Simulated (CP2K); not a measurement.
# C2H6OSSi (SMILES C[Si]1(S)CO1): PM3

What is the energy difference between two shapes of C2H6OSSi at PM3? 

The calculation is run with CP2K 2026.2.

## 1. Starting point

C2H6OSSi has 11 atoms, charge 0, and is taken as a singlet. As SMILES, `C[Si]1(S)CO1`. The coordinates come from a GFN2-xTB relaxation. This is one conformer, not always the lowest.

Bond lengths: C1–Si2 1.882 Å, Si2–S3 2.146 Å, Si2–C4 1.845 Å, Si2–O5 1.647 Å, C4–O5 1.479 Å, C1–H6 1.085 Å, C1–H7 1.085 Å, C1–H8 1.086 Å, S3–H9 1.324 Å, C4–H10 1.081 Å, C4–H11 1.080 Å. Some angles: C1–Si2–S3 113.4°, C1–Si2–C4 124.3°, C1–Si2–O5 120.7°, S3–Si2–C4 119.4°, S3–Si2–O5 113.7°, C4–Si2–O5 49.7°, Si2–C4–O5 58.2°, Si2–O5–C4 72.1°, Si2–C1–H6 110.6°, Si2–C1–H7 111.0°.

## 2. The energy at PM3

File run.inp:

```
&force_eval
   method QS
   &dft
      charge 0
      multiplicity 1
      &qs
         method PM3
         eps_default 1.0E-10
         &se
            &coulomb
               cutoff [angstrom] 50
               rc_range [angstrom] 0
            &end coulomb
            &exchange
               cutoff [angstrom] 50
               rc_range [angstrom] 0
            &end exchange
         &end se
      &end qs
      &poisson
         periodic NONE
         poisson_solver ANALYTIC
      &end poisson
      # self-consistent field
      &scf
         scf_guess ATOMIC
         eps_scf 1.0E-07
         max_scf 100
         added_mos 2
         &diagonalization
            algorithm STANDARD
         &end diagonalization
         &mixing
            method DIRECT_P_MIXING
            alpha 0.4
         &end mixing
      &end scf
      # extra output
      &print
         &moments
            periodic F
            reference COM
            max_moment 1
         &end moments
         &mo ON
            energies T
            occupation_numbers T
            ndigits 6
            &each
               qs_scf 0
            &end each
            add_last NUMERIC
         &end mo
         &hirshfeld OFF
         &end hirshfeld
      &end print
   &end dft
   # structure
   &subsys
      # vacuum box
      &cell
         abc [angstrom] 20.4 19 20
         periodic NONE
      &end cell
      &coord
         UNIT bohr
         C     -2.5823863    -1.3291011    -1.6832169
         Si     0.3701785     0.1212826    -0.3326863
         S      3.3691171     0.4807085    -3.0379993
         C      1.1107432     0.2598562     3.0719388
         O      0.1993472     2.4992195     1.6682313
         H     -2.1400581    -3.0565186    -2.6933889
         H     -3.9305736    -1.7640782    -0.2014070
         H     -3.4784567    -0.0383992    -3.0040598
         H      4.3094259     2.5855611    -2.0676627
         H      3.0039653     0.5502316     3.7806050
         H     -0.2313025    -0.3087624     4.4996458
      &end coord
      &topology
         &center_coordinates
         &end center_coordinates
      &end topology
   &end subsys
&end force_eval
&global
   project run
   run_type ENERGY
   print_level MEDIUM
&end global
```

On the command line:

```
$ OMP_NUM_THREADS=1 cp2k.psmp -i run.inp -o run.out
```

The log of the run:

```text
CP2K| version string:                                       CP2K version 2026.2
[...]
 GLOBAL| Method name                                                        CP2K
[...]
 GLOBAL| Run type                                                         ENERGY
[...]
                             - Atoms:                                         11
[...]
                             - Spherical basis functions:                     26
[...]
 Number of electrons:                                                         30
[...]
     1 P_Mix/Diag. 0.40E+00    0.0     0.77757048       -25.7850569542 -2.58E+01
[...]
    22 DIIS/Diag.  0.22E-07    0.0     0.00000005       -32.4225476688 -2.84E-14
  *** SCF run converged in    22 steps ***
  Core-core repulsion energy [eV]:                           1938.96312857867156
  Core Hamiltonian energy [eV]:                             -1370.36960346627143
  Two-electron integral energy [eV]:                        -2901.71183066966660
  Electronic energy [eV]:                                   -2821.22551880110450
  Total energy [eV]:                                         -882.26239022243305
  Atomic reference energy [eV]:                               880.02337431234923
  Heat of formation [kcal/mol]:                               -51.63293758173982
[...]
 SE_DIPOLE| Moment [Debye]          1.06332217       0.89825789      -0.50072834
 SE_DIPOLE| Derivative [a.u.]       0.00000000       0.00000000       0.00000000
 ENERGY| Total FORCE_EVAL ( QS ) energy [hartree]            -32.422547668771401
[...]
```

It took 1.1 s on 1 thread of AMD EPYC 7R43 (Zen 3), shared host; peak memory 0.18 GiB.

## 3. The distorted shape

File mol.inp:

```
&GLOBAL
    PROJECT mol
    RUN_TYPE ENERGY
    PRINT_LEVEL MEDIUM
&END GLOBAL
&FORCE_EVAL
    METHOD QUICKSTEP
    &DFT
        CHARGE 0
        MULTIPLICITY 1
        &QS
            METHOD PM3
            EPS_DEFAULT 1.0E-10
            &SE
                &COULOMB
                    CUTOFF [angstrom] 50
                    RC_RANGE [angstrom] 0
                &END COULOMB
                &EXCHANGE
                    CUTOFF [angstrom] 50
                    RC_RANGE [angstrom] 0
                &END EXCHANGE
            &END SE
        &END QS
        &POISSON
            PERIODIC NONE
            POISSON_SOLVER ANALYTIC
        &END POISSON
        &SCF
            SCF_GUESS ATOMIC
            EPS_SCF 1.0E-07
            MAX_SCF 100
            ADDED_MOS 2
            &DIAGONALIZATION
                ALGORITHM STANDARD
            &END DIAGONALIZATION
            &MIXING
                METHOD DIRECT_P_MIXING
                ALPHA 0.4
            &END MIXING
        &END SCF
        &PRINT
            &MOMENTS
                PERIODIC F
                REFERENCE COM
                MAX_MOMENT 1
            &END MOMENTS
            &MO ON
                ENERGIES T
                OCCUPATION_NUMBERS T
                NDIGITS 6
                &EACH
                    QS_SCF 0
                &END EACH
                ADD_LAST NUMERIC
            &END MO
            &HIRSHFELD OFF
            &END HIRSHFELD
        &END PRINT
    &END DFT
    &SUBSYS
        &CELL
            ABC [angstrom] 20.1 19.2 20.1
            PERIODIC NONE
        &END CELL
        &COORD
            UNIT bohr
            C     -2.5565387    -1.3200568    -1.9803631
            Si     0.0437377     0.0226106    -0.3538418
            S      3.2414245     0.3773367    -3.1648812
            C      0.7696080     0.4801322     2.9202750
            O      0.0783178     2.7478149     1.6711321
            H     -2.3346659    -3.3197291    -2.5651804
            H     -3.6881634    -1.8500910    -0.4368404
            H     -3.4136958     0.1406391    -2.8836843
            H      4.0713526     2.5671646    -2.2119906
            H      2.7795263     0.5954999     3.8123618
            H     -0.0816759    -0.4091503     4.6478834
        &END COORD
        &TOPOLOGY
            &CENTER_COORDINATES
            &END CENTER_COORDINATES
        &END TOPOLOGY
    &END SUBSYS
&END FORCE_EVAL
```

On the command line:

```
$ OMP_NUM_THREADS=1 cp2k.psmp -i mol.inp > mol.out 2>&1
```

The log of the run:

```text
CP2K| version string:                                       CP2K version 2026.2
[...]
 GLOBAL| Method name                                                        CP2K
[...]
 GLOBAL| Run type                                                         ENERGY
[...]
                             - Atoms:                                         11
[...]
                             - Spherical basis functions:                     26
[...]
 Number of electrons:                                                         30
[...]
     1 P_Mix/Diag. 0.40E+00    0.0     0.80450638       -25.7740945040 -2.58E+01
[...]
    23 DIIS/Diag.  0.69E-07    0.0     0.00000009       -32.3828530736 -7.11E-14
  *** SCF run converged in    23 steps ***
  Core-core repulsion energy [eV]:                           1932.11859149856423
  Core Hamiltonian energy [eV]:                             -1368.66714239911357
  Two-electron integral energy [eV]:                        -2889.26738891027435
  Electronic energy [eV]:                                   -2813.30083685425052
  Total energy [eV]:                                         -881.18224535568640
  Atomic reference energy [eV]:                               880.02337431234923
  Heat of formation [kcal/mol]:                               -26.72420324323406
[...]
 SE_DIPOLE| Moment [Debye]          1.93572256       1.38606222      -1.06329980
 SE_DIPOLE| Derivative [a.u.]       0.00000000       0.00000000       0.00000000
 ENERGY| Total FORCE_EVAL ( QS ) energy [hartree]            -32.382853073581366
[...]
```

Run time: 1.1 s. Hardware: 1 thread of AMD EPYC 7R43 (Zen 3), shared host; peak memory 0.18 GiB.

## 4. Summary of results

At PM3:

```
                              quantity           value
             first shape: total energy    -32.42255 Eh
            first shape: dipole moment          1.48 D
              first shape: HOMO energy        -8.90 eV
              first shape: LUMO energy        -1.50 eV
            first shape: HOMO–LUMO gap         7.40 eV
        first shape: heat of formation  -51.6 kcal/mol
         distorted shape: total energy    -32.38285 Eh
        distorted shape: dipole moment          2.61 D
          distorted shape: HOMO energy        -8.86 eV
          distorted shape: LUMO energy        -1.27 eV
        distorted shape: HOMO–LUMO gap         7.59 eV
    distorted shape: heat of formation  -26.7 kcal/mol
energy change with the atoms displaced        1.080 eV
```

With the atoms displaced the energy rises by 1.08 eV (104 kJ/mol). The first shape isn't relaxed at this level, so the change isn't measured from a minimum.
